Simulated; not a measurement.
# SnPbSe2: properties of a relaxed candidate, part 2 of 2

Aim: for this structure of SnPbSe2, see whether it has a gap, which orbitals make up the states near it and how charge is shared, tighten the relaxation and test it by its phonons.

DFT PBE, scalar-relativistic, plane waves, PAW. The steps go on from the part before.

## 5. Phonon dispersion

input.yaml

```yaml
crystal:
  lattice:
    - [5.5245080971, 0.0, 0.0]
    - [0.0, 5.5245080971, 0.0]
    - [0.0, 0.0, 3.767159623]
  atoms:
    - { symbol: Sn, position: [0.0, 0.0, 0.0] }
    - { symbol: Pb, position: [0.5, 0.5, 0.5] }
    - { symbol: Se, position: [0.5, 0.0, 0.0] }
    - { symbol: Se, position: [0.0, 0.5, 0.0] }
basis:
  ecutwfc: 420
kpoints:
  mp_grid: { grid: [8, 8, 12] }
hamiltonian:
  xc: pbe
scf:
  occupations: { method: fermi_dirac, width: 0.15 }
output:
  eigenvalues: true
phonons:
  method: dfpt
  eigenvectors: true
  qmesh: [1, 1, 2]
  temperatures: { t_max: 1000, t_step: 100 }
  qpath:
    path:
      - [[0.0, 0.0, 0.0], [0.0, 0.5, 0.0], [0.5, 0.5, 0.0], [0.0, 0.0, 0.0], [0.0, 0.0, 0.5], [0.0, 0.5, 0.5], [0.5, 0.5, 0.5], [0.0, 0.0, 0.5]]
      - [[0.0, 0.5, 0.0], [0.0, 0.5, 0.5]]
      - [[0.5, 0.5, 0.0], [0.5, 0.5, 0.5]]
    npoints: 8
```

Started as:

```
> dft run input.yaml --threads 1 --pin off --max-ram 2048MiB --backend cpu --events-out ev --progress --plain --runs-dir out
```

The log of the run:

```text
Warning: RAYON_NUM_THREADS=1 ignored (pool sized by the plan → 1); use --threads N
band count auto-derived: 37 (N_el = 60.0; filled up to band 30; 36 by the electrons, moments and atoms)
Engine: dft, aarch64-unknown-linux-gnu
Pseudopotentials: kind: paw
Pseudopotential: Sn, paw, valence charge 14, recommended cutoff 420 eV (normal), Sn.paw
Pseudopotential: Pb, paw, valence charge 14, recommended cutoff 420 eV (normal), Pb.paw
Pseudopotential: Se, paw, valence charge 16, recommended cutoff 420 eV (normal), Se.paw
Functional definition: PBE
  parameter kappa = 0.804
  parameter beta = 0.06672455060314922
  exchange = pbe_x(kappa = kappa, mu = beta*pi^2/3)
  correlation = pbe_c(beta = beta)
Crystal: 4 atoms, lattice volume = 114.974 Å³
Basis set: ecut = 420 eV, 2265 PW (Γ), exchange–correlation on 80×80×54 points (8 copies of the dense FFT grid, shifted against one another)
Bands: 37, of which v1, the nominal top of the filled ones, is band 30 counted from 1 (29 counted from 0)
Symmetry: 16 space group operations
k-points: 105 of 768
Non-local potential: Sn, projectors of the file, l = 0: 2, l = 1: 2, l = 2: 2, l = 3: 2
Non-local potential: Pb, projectors of the file, l = 0: 2, l = 1: 2, l = 2: 2, l = 3: 2
Non-local potential: Se, projectors of the file, l = 0: 2, l = 1: 2, l = 2: 3, l = 3: 1
PAW form: soft (Blöchl's): semilocal exchange-correlation on the pseudo side does not see the compensation charge
PAW one-centre angular grid: Sn, 590 points (default); XC on 64 Gauss nodes
PAW one-centre angular grid: Pb, 590 points (default); XC on 64 Gauss nodes
PAW one-centre angular grid: Se, 590 points (default); XC on 64 Gauss nodes
Initial density: superposition of atomic densities (neutral atoms: chi_scale 0, normalization atom), corrected by the library's trained network
Initial wavefunctions: pseudopotential atomic-orbital guess
Functional: x = pbe(κ = 0.804, μ = 0.2195149727645171), c = pbe(β = 0.06672455060314922)
SCF iter   1: F=—  HF=-28869.783895 eV  |F-HF|=—  |Δ(HF+E_count)|=         —  Δρ=1.09e-3  dr2=1.32e-3  ethr=1.77e-3  ⟨swp⟩=7.7  Hψ=16577  notcnv=0
preconditioner: auto → Kerker (q_TF=auto, 2.448 Å⁻¹)  [metal: Δε(μ)=0.002 eV  Ē_g=15.901 eV  σ=0.150 eV  W_gap=0.00  n_scr=30 (ndim 8)  ℏωp=21.9 eV  f_vac=0.005  D(μ)=1.40/eV (n_scr^D=4)]
SCF iter   2: F=—  HF=-28869.782465 eV  |F-HF|=—  |Δ(HF+E_count)|=   1.43e-3  Δρ=6.43e-4  dr2=6.24e-4  ethr=2.21e-6  ⟨swp⟩=2.0  Hψ=7850  notcnv=0
SCF iter   3: F=—  HF=-28869.782522 eV  |F-HF|=—  |Δ(HF+E_count)|=   5.75e-5  Δρ=2.83e-4  dr2=1.49e-4  ethr=1.04e-6  ⟨swp⟩=2.1  Hψ=5976  notcnv=0
SCF iter   4: F=—  HF=-28869.782520 eV  |F-HF|=—  |Δ(HF+E_count)|=   1.79e-6  Δρ=1.56e-4  dr2=3.70e-5  ethr=2.48e-7  ⟨swp⟩=2.0  Hψ=6962  notcnv=0
SCF iter   5: F=—  HF=-28869.782515 eV  |F-HF|=—  |Δ(HF+E_count)|=   5.68e-6  Δρ=4.87e-5  dr2=5.95e-6  ethr=6.17e-8  ⟨swp⟩=2.1  Hψ=5980  notcnv=0
SCF iter   6: F=—  HF=-28869.782512 eV  |F-HF|=—  |Δ(HF+E_count)|=   2.74e-6  Δρ=1.79e-5  dr2=7.06e-7  ethr=9.91e-9  ⟨swp⟩=2.0  Hψ=7040  notcnv=0
SCF iter   7: F=—  HF=-28869.782513 eV  |F-HF|=—  |Δ(HF+E_count)|=   5.21e-7  Δρ=6.93e-6  dr2=9.84e-8  ethr=1.18e-9  ⟨swp⟩=2.2  Hψ=5735  notcnv=0
SCF iter   8: F=—  HF=-28869.782513 eV  |F-HF|=—  |Δ(HF+E_count)|=   9.82e-9  Δρ=2.65e-6  dr2=1.17e-8  ethr=1.64e-10  ⟨swp⟩=2.0  Hψ=4705  notcnv=0
SCF iter   9: F=—  HF=-28869.782513 eV  |F-HF|=—  |Δ(HF+E_count)|=   5.14e-9  Δρ=6.75e-7  dr2=5.78e-10  ethr=1.96e-11  ⟨swp⟩=2.3  Hψ=7023  notcnv=0
SCF iter  10: F=—  HF=-28869.782513 eV  |F-HF|=—  |Δ(HF+E_count)|=  5.60e-10  Δρ=2.10e-7  dr2=4.78e-11  ethr=1.00e-12  ⟨swp⟩=2.0  Hψ=7079  notcnv=0
SCF iter  11: F=-28869.782513 eV  HF=-28869.782513 eV  |F-HF|=7.28e-12  |Δ(HF+E_count)|=  2.18e-11  Δρ=4.25e-8  dr2=2.82e-12  ethr=1.00e-12  ⟨swp⟩=6.1  Hψ=16783  notcnv=0
SCF 1 converged in 11 iterations: F = -28869.782513 eV  dr2 = 2.82e-12
phonons: the bands overlap, so this run is a metal and interpolates without the dipole-dipole term. If the crystal is really an insulator or semiconductor, its LO-TO splitting is missing
NSCF: frozen V_eff on 105 k-points
WARN: eigensolver did not converge in 7 slots of this pass, the one above among them; of largest residual over every band (k=88): 1 band(s) unlocked (lowest unlocked band 36, counted from 0; max residual 4.85e-3 eV among the unlocked bands, 4.85e-3 eV over every band); of lowest unlocked band (k=87): band 36
NSCF: frozen V_eff on 175 k-points
DFPT response loops at q = (0, 0, 0) (fractional): preconditioner auto → Kerker (q_TF=auto, 2.448 Å⁻¹) (partly filled bands, converged f_vac=0.003); β = 1.00, the filter's whole step (`scf.mixing.beta` (0.50) is not read by the response loops under this deck's `scf.mixing.preconditioner`; to damp them name `kerker` or `kerker_dos`, under which they read `scf.mixing.beta`, and type it under 1.00, their step now; both keys bind the ground state too); Broyden in place of MSR1
the response loops of the zone centre start from zero, take more passes and end by a threshold: the memory limit or budget leaves too little room for the subspace of the ground state's own states beside the solves, or none could be made (phonons.method)
```

Wall time 12 min (1 thread of Arm Neoverse V2, shared host).

Time ran out before the run ended; nothing from it is used below.

## 6. Zone-centre modes

input.yaml, as its differences from that of step 5:

```diff
@@ -23,9 +23 @@
   eigenvectors: true
-  qmesh: [1, 1, 2]
-  temperatures: { t_max: 1000, t_step: 100 }
-  qpath:
-    path:
-      - [[0.0, 0.0, 0.0], [0.0, 0.5, 0.0], [0.5, 0.5, 0.0], [0.0, 0.0, 0.0], [0.0, 0.0, 0.5], [0.0, 0.5, 0.5], [0.5, 0.5, 0.5], [0.0, 0.0, 0.5]]
-      - [[0.0, 0.5, 0.0], [0.0, 0.5, 0.5]]
-      - [[0.5, 0.5, 0.0], [0.5, 0.5, 0.5]]
-    npoints: 8
```

Started as:

```
> dft run input.yaml --threads 1 --pin off --max-ram 2048MiB --backend cpu --events-out ev --progress --plain --runs-dir out
```

The log of the run:

```text
Warning: RAYON_NUM_THREADS=1 ignored (pool sized by the plan → 1); use --threads N
band count auto-derived: 37 (N_el = 60.0; filled up to band 30; 36 by the electrons, moments and atoms)
zone centre: on kpoints.mp_grid the ground state, and the responses unless they are solved on pairs of k-points, stand on 175 of the mesh's 768 k-points, reduced under 8 symmetry operations, with k and −k counted as one. Each operation leaves every solved displacement unchanged or reverses it
[... 10 set-up lines as earlier in the session ...]
Crystal: 4 atoms, lattice volume = 114.974 Å³
Basis set: ecut = 420 eV, 2265 PW (Γ), exchange–correlation on 80×80×54 points (8 copies of the dense FFT grid, shifted against one another)
Bands: 37, of which v1, the nominal top of the filled ones, is band 30 counted from 1 (29 counted from 0)
[... 1 set-up line as earlier in the session ...]
k-points: 175 of 768 (irreducible under 8 space group operations)
[... 10 set-up lines as earlier in the session ...]
SCF iter   1: F=—  HF=-28869.783896 eV  |F-HF|=—  |Δ(HF+E_count)|=         —  Δρ=1.09e-3  dr2=1.32e-3  ethr=1.77e-3  ⟨swp⟩=7.7  Hψ=27598  notcnv=0
preconditioner: auto → Kerker (q_TF=auto, 2.448 Å⁻¹)  [metal: Δε(μ)=0.002 eV  Ē_g=15.901 eV  σ=0.150 eV  W_gap=0.00  n_scr=30 (ndim 8)  ℏωp=21.9 eV  f_vac=0.005  D(μ)=1.40/eV (n_scr^D=4)]
SCF iter   2: F=—  HF=-28869.782465 eV  |F-HF|=—  |Δ(HF+E_count)|=   1.43e-3  Δρ=6.43e-4  dr2=6.25e-4  ethr=2.20e-6  ⟨swp⟩=2.0  Hψ=13097  notcnv=0
SCF iter   3: F=—  HF=-28869.782522 eV  |F-HF|=—  |Δ(HF+E_count)|=   5.72e-5  Δρ=2.83e-4  dr2=1.49e-4  ethr=1.04e-6  ⟨swp⟩=2.1  Hψ=9973  notcnv=0
SCF iter   4: F=—  HF=-28869.782522 eV  |F-HF|=—  |Δ(HF+E_count)|=   2.56e-7  Δρ=1.57e-4  dr2=3.72e-5  ethr=2.48e-7  ⟨swp⟩=2.0  Hψ=11622  notcnv=0
SCF iter   5: F=—  HF=-28869.782515 eV  |F-HF|=—  |Δ(HF+E_count)|=   6.40e-6  Δρ=4.92e-5  dr2=6.02e-6  ethr=6.19e-8  ⟨swp⟩=2.1  Hψ=9948  notcnv=0
SCF iter   6: F=—  HF=-28869.782513 eV  |F-HF|=—  |Δ(HF+E_count)|=   2.45e-6  Δρ=1.78e-5  dr2=7.05e-7  ethr=1.00e-8  ⟨swp⟩=2.0  Hψ=11733  notcnv=0
SCF iter   7: F=—  HF=-28869.782513 eV  |F-HF|=—  |Δ(HF+E_count)|=   2.43e-7  Δρ=6.96e-6  dr2=9.90e-8  ethr=1.17e-9  ⟨swp⟩=2.2  Hψ=9345  notcnv=0
SCF iter   8: F=—  HF=-28869.782513 eV  |F-HF|=—  |Δ(HF+E_count)|=   9.71e-9  Δρ=2.67e-6  dr2=1.18e-8  ethr=1.65e-10  ⟨swp⟩=2.0  Hψ=7839  notcnv=0
SCF iter   9: F=—  HF=-28869.782513 eV  |F-HF|=—  |Δ(HF+E_count)|=   5.15e-9  Δρ=6.81e-7  dr2=5.90e-10  ethr=1.97e-11  ⟨swp⟩=2.2  Hψ=11686  notcnv=0
SCF iter  10: F=—  HF=-28869.782513 eV  |F-HF|=—  |Δ(HF+E_count)|=  5.64e-10  Δρ=2.12e-7  dr2=4.87e-11  ethr=1.00e-12  ⟨swp⟩=2.0  Hψ=11793  notcnv=0
SCF iter  11: F=-28869.782513 eV  HF=-28869.782513 eV  |F-HF|=0.00e0  |Δ(HF+E_count)|=  1.82e-11  Δρ=4.26e-8  dr2=2.86e-12  ethr=1.00e-12  ⟨swp⟩=6.1  Hψ=27918  notcnv=0
SCF 1 converged in 11 iterations: F = -28869.782513 eV  dr2 = 2.86e-12
DFPT response loops at Γ: preconditioner auto → Kerker (q_TF=auto, 2.448 Å⁻¹) (partly filled bands, converged f_vac=0.003); β = 1.00, the filter's whole step (`scf.mixing.beta` (0.50) is not read by the response loops under this deck's `scf.mixing.preconditioner`; to damp them name `kerker` or `kerker_dos`, under which they read `scf.mixing.beta`, and type it under 1.00, their step now; both keys bind the ground state too); Broyden in place of MSR1
```

Wall time 4 min (1 thread of Arm Neoverse V2, shared host).

Time ran out before the run ended; nothing from it is used below.

## 7. Results

This closing draws on all 2 parts.

| quantity | value |
| --- | --- |
| gap | none (metal) |
| states at the Fermi level | 1.27 per eV per cell |
| Bader charges | Sn +0.72, Pb +0.91, Se -0.82 e |

It comes out metallic. Of the projected weight within 0.25 eV of the Fermi level, the largest part is Se 4p (43 %) and Sn 5p (31 %). Bader charges reach 0.9 e, so charge transfer in this metal is moderate. These runs have no spin-orbit coupling; with Pb it would split and shift bands.
